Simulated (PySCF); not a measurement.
# C₆H₁₁FO₂: magnetic properties

What do calculations give for the magnetic properties of C₆H₁₁FO₂ (`C[C@@H](O)[C@H]1C[C@H](CF)O1`)?

Programs: PySCF 2.14.0, with routines of our own; each step states its level. All values are computed. Atoms count from 0.

## (1) The system as given

20 atoms, charge 0, multiplicity 1; geometry from: GFN2-xTB.

## (2) Magnetic properties: GIAO KT3/pcSseg-1

What the job is given:

```
{"job": {"kind": "mag", "xc": "KT3", "basis": "pcSseg-1", "isotopologues": 0}, "charge": 0, "multiplicity": 1}
C     -2.654619     0.684896    -0.311840
C     -1.672980    -0.385091     0.166586
O     -1.568083    -1.441412    -0.754914
C     -0.291102     0.239605     0.407703
C      0.844940    -0.738421     0.731619
C      1.461288    -0.250054    -0.583838
C      2.780596     0.498215    -0.442862
F      3.379327     0.666682    -1.664385
O      0.341150     0.607317    -0.829226
H     -2.838706     1.411468     0.474418
H     -2.237178     1.196945    -1.176421
H     -3.595127     0.218508    -0.593258
H     -2.024511    -0.841053     1.098857
H     -1.178556    -1.072573    -1.559556
H     -0.375237     1.098371     1.082467
H      0.537391    -1.780690     0.726667
H      1.418493    -0.513662     1.626341
H      1.564122    -1.004783    -1.371956
H      3.480084    -0.078950     0.171985
H      2.623561     1.495362    -0.020817
```

Level: GIAO KT3/pcSseg-1 magnetisability, rotational g tensor and spin-rotation constants, non-relativistic, gas phase.

Launch:

```console
OMP_NUM_THREADS=1 python excited_run.py task.json out
```

This one command runs all jobs of the session in turn.

The program printed:

```text
coarse grid: 16600 points
cycle   1  E = -492.0715015615  dE =  1.073e+00  |g| = 1.137e+00  |ddm| = 3.876e+00
cycle   2  E = -491.4323102712  dE =  6.392e-01  |g| = 2.141e+00  |ddm| = 3.513e+00
cycle   3  E = -492.2942531179  dE = -8.619e-01  |g| = 2.493e-01  |ddm| = 2.819e+00
cycle   4  E = -492.3063153431  dE = -1.206e-02  |g| = 1.033e-01  |ddm| = 2.909e-01
cycle   5  E = -492.3082681880  dE = -1.953e-03  |g| = 3.612e-02  |ddm| = 1.067e-01
cycle   6  E = -492.3084893361  dE = -2.211e-04  |g| = 1.178e-02  |ddm| = 4.131e-02
cycle   7  E = -492.3085180512  dE = -2.872e-05  |g| = 1.905e-03  |ddm| = 1.118e-02
cycle   8  E = -492.3085187173  dE = -6.661e-07  |g| = 7.385e-04  |ddm| = 2.290e-03
final grid: 160360 points
cycle   9  E = -492.4189424872  dE = -2.884e-04  |g| = 3.087e-02  |ddm| = 8.164e-02
cycle  10  E = -492.4185630544  dE =  3.794e-04  |g| = 5.641e-02  |ddm| = 6.650e-02
cycle  11  E = -492.4190857023  dE = -5.226e-04  |g| = 3.961e-03  |ddm| = 4.674e-02
cycle  12  E = -492.4190886228  dE = -2.920e-06  |g| = 1.105e-03  |ddm| = 4.007e-03
cycle  13  E = -492.4190888148  dE = -1.920e-07  |g| = 2.864e-04  |ddm| = 1.019e-03
cycle  14  E = -492.4190888324  dE = -1.764e-08  |g| = 8.279e-05  |ddm| = 3.266e-04
cycle  15  E = -492.4190888339  dE = -1.503e-09  |g| = 1.934e-05  |ddm| = 8.847e-05
cycle  16  E = -492.4190888340  dE = -7.083e-11  |g| = 7.233e-06  |ddm| = 2.086e-05
converged SCF energy = -492.4190888340

Magnetisability tensor (1e-30 J/T^2)
    -1291.09      120.49       86.70
      120.49    -1259.85       71.60
       86.70       71.60    -1371.40
isotropic -1307.45   principal values   -1427.11  -1388.09  -1107.14
isotropic susceptibility -78.736 1e-6 cm^3/mol

Inertial axes            a          b          c
rot. const./GHz      3.8152     0.8107     0.7860
chi total           -77.743    -83.177    -75.289
chi diamagnetic    -440.183  -1542.961  -1593.509
chi paramagnetic    362.440   1459.785   1518.220
quadrupole/D A       -5.598      0.255      5.343
g nuclear            0.6191     0.5503     0.5510
g electronic        -0.6496    -0.5560    -0.5606
g total             -0.0305    -0.0057    -0.0096

Spin-rotation constants (kHz, H = +C I.J)
atom  isotope        aa         bb         cc
  7    19F        1.128      0.562      0.322
  9     1H       -0.403     -0.087      0.010
 10     1H       -0.271     -0.018     -0.077
 11     1H       -0.003     -0.090     -0.063
 12     1H       -0.171     -0.015     -0.073
 13     1H       -0.292     -0.056     -0.062
 14     1H       -0.389     -0.074      0.045
 15     1H       -0.296     -0.015     -0.052
 16     1H       -0.319     -0.073     -0.009
 17     1H       -0.388     -0.088      0.063
 18     1H       -0.219      0.018     -0.080
 19     1H       -0.346     -0.042      0.013
  0    13C*       0.631      0.115      0.111
  1    13C*       0.956      0.194      0.155
  2    17O*      -0.355     -0.058     -0.082
  3    13C*       1.013      0.179      0.195
  4    13C*       0.512      0.140      0.136
  5    13C*       0.993      0.175      0.201
  6    13C*       0.948      0.215      0.199
  8    17O*      -0.399     -0.086     -0.095
* in the singly substituted isotopologue
```

It took 51 s on 1 thread of Arm Neoverse V2, shared host; peak memory 0.75 GiB.

Key values:

```
              quantity                      value
       magnetisability           -1307·10⁻³⁰ J/T²
  molar susceptibility         -78.7·10⁻⁶ cm³/mol
rotational g (a, b, c)  -0.0305, -0.0057, -0.0096
```

## (3) Magnetic properties: GIAO HCTH407/pcseg-1

Settings changed since step 2:

```diff
@@ -1,2 +1,2 @@
-{"job": {"kind": "mag", "xc": "KT3", "basis": "pcSseg-1", "isotopologues": 0}, "charge": 0, "multiplicity": 1}
+{"job": {"kind": "mag", "xc": "HCTH407", "basis": "pcseg-1", "scf": {"guess": "atom"}}, "charge": 0, "multiplicity": 1}
 C     -2.654619     0.684896    -0.311840
```

Level: GIAO HCTH407/pcseg-1 magnetisability, rotational g tensor and spin-rotation constants, non-relativistic, gas phase.

The program printed:

```text
final grid: 160360 points
cycle   1  E = -484.7415670366  dE =  2.323e+00  |g| = 1.545e+00  |ddm| = 4.853e+00
cycle   2  E = -483.8991459712  dE =  8.424e-01  |g| = 2.430e+00  |ddm| = 5.182e+00
cycle   3  E = -485.3056119215  dE = -1.406e+00  |g| = 3.753e-01  |ddm| = 4.193e+00
cycle   4  E = -485.3305533249  dE = -2.494e-02  |g| = 1.598e-01  |ddm| = 5.242e-01
cycle   5  E = -485.3352142959  dE = -4.661e-03  |g| = 5.317e-02  |ddm| = 1.772e-01
cycle   6  E = -485.3357334209  dE = -5.191e-04  |g| = 1.650e-02  |ddm| = 6.349e-02
cycle   7  E = -485.3357861789  dE = -5.276e-05  |g| = 4.411e-03  |ddm| = 1.780e-02
cycle   8  E = -485.3357893272  dE = -3.148e-06  |g| = 1.821e-03  |ddm| = 5.460e-03
cycle   9  E = -485.3357900781  dE = -7.509e-07  |g| = 3.322e-04  |ddm| = 2.121e-03
cycle  10  E = -485.3357901033  dE = -2.525e-08  |g| = 1.096e-04  |ddm| = 5.280e-04
cycle  11  E = -485.3357901055  dE = -2.180e-09  |g| = 5.441e-05  |ddm| = 1.534e-04
cycle  12  E = -485.3357901062  dE = -7.426e-10  |g| = 7.007e-06  |ddm| = 6.074e-05
converged SCF energy = -485.3357901062

Magnetisability tensor (1e-30 J/T^2)
    -1309.93      117.51       86.30
      117.51    -1277.19       67.75
       86.30       67.75    -1387.70
isotropic -1324.94   principal values   -1444.14  -1401.03  -1129.65
isotropic susceptibility -79.790 1e-6 cm^3/mol

Inertial axes            a          b          c
rot. const./GHz      3.8152     0.8107     0.7860
chi total           -78.903    -83.942    -76.525
chi diamagnetic    -441.128  -1544.067  -1594.739
chi paramagnetic    362.225   1460.125   1518.213
quadrupole/D A       -5.850      0.275      5.575
g nuclear            0.6191     0.5503     0.5510
g electronic        -0.6492    -0.5561    -0.5606
g total             -0.0301    -0.0059    -0.0096

Spin-rotation constants (kHz, H = +C I.J)
atom  isotope        aa         bb         cc
  7    19F        0.974      0.506      0.295
  9     1H       -0.410     -0.089      0.009
 10     1H       -0.276     -0.019     -0.078
 11     1H       -0.006     -0.091     -0.064
 12     1H       -0.177     -0.016     -0.074
 13     1H       -0.301     -0.058     -0.064
 14     1H       -0.395     -0.076      0.043
 15     1H       -0.302     -0.016     -0.053
 16     1H       -0.325     -0.074     -0.011
 17     1H       -0.394     -0.089      0.062
 18     1H       -0.224      0.018     -0.081
 19     1H       -0.352     -0.042      0.013
  0    13C*       0.596      0.108      0.104
  1    13C*       0.932      0.193      0.150
  2    17O*      -0.326     -0.054     -0.075
  3    13C*       0.992      0.174      0.193
  4    13C*       0.462      0.134      0.129
  5    13C*       0.966      0.169      0.199
  6    13C*       0.919      0.211      0.194
  8    17O*      -0.376     -0.081     -0.089
* in the singly substituted isotopologue
```

Run time: 38 s. Hardware: 1 thread of Arm Neoverse V2, shared host; peak memory 0.75 GiB.

Key values:

```
              quantity                      value
       magnetisability           -1325·10⁻³⁰ J/T²
  molar susceptibility         -79.8·10⁻⁶ cm³/mol
rotational g (a, b, c)  -0.0301, -0.0059, -0.0096
```

## (4) Magnetic properties (C6H11FO2 (triplet)): PW91/pcSseg-0

Settings changed since step 3:

```diff
@@ -1,2 +1,2 @@
-{"job": {"kind": "mag", "xc": "HCTH407", "basis": "pcseg-1", "scf": {"guess": "atom"}}, "charge": 0, "multiplicity": 1}
+{"job": {"kind": "mag", "xc": "PW91", "basis": "pcSseg-0", "scf": {"aux": "def2-universal-jfit", "max_cycle": 74}}, "charge": 0, "multiplicity": 3}
 C     -2.654619     0.684896    -0.311840
```

With the program's defaults for keys left out, this is: PW91/pcSseg-0.

The program printed:

```text
NotImplementedError: this response code serves closed shells only; the SCF ended at -483.97895553 Eh with <S^2> = 2.0015
```

Wall time 18 s (1 thread of Arm Neoverse V2, shared host); peak memory 0.53 GiB.

Diagnosis: The input makes an open shell, and this response code serves closed shells alone. Cure: restore the closed-shell charge and spin, or use an unrestricted response code.

## (5) The levels compared

```
               level  ξ (10⁻³⁰ J/T²)     g(a)     g(b)  gap (eV)  functions  time
   GIAO KT3/pcSseg-1           -1307  -0.0305  -0.0057      6.38        208  51 s
GIAO HCTH407/pcseg-1           -1325  -0.0301  -0.0059      6.34        181  38 s
```

## (6) Summary of results

```
                                          quantity                               value
       magnetisability (step 2, GIAO KT3/pcSseg-1)                    -1307·10⁻³⁰ J/T²
  molar susceptibility (step 2, GIAO KT3/pcSseg-1)                  -78.7·10⁻⁶ cm³/mol
rotational g (a, b, c) (step 2, GIAO KT3/pcSseg-1)           -0.0305, -0.0057, -0.0096
                   magnetisability over the levels           -1325 to -1307·10⁻³⁰ J/T²
                                              runs  1 failed, 0 ended on unsound input
```

What this shows: The magnetisability spreads by 1.3 % over 2 levels, from GIAO HCTH407/pcseg-1 (38 s) to GIAO KT3/pcSseg-1 (51 s); the runs took 38 s to 51 s. Two levels can agree by chance, so this spread shows no convergence. Vibrational averaging and real surroundings are missing from these values.
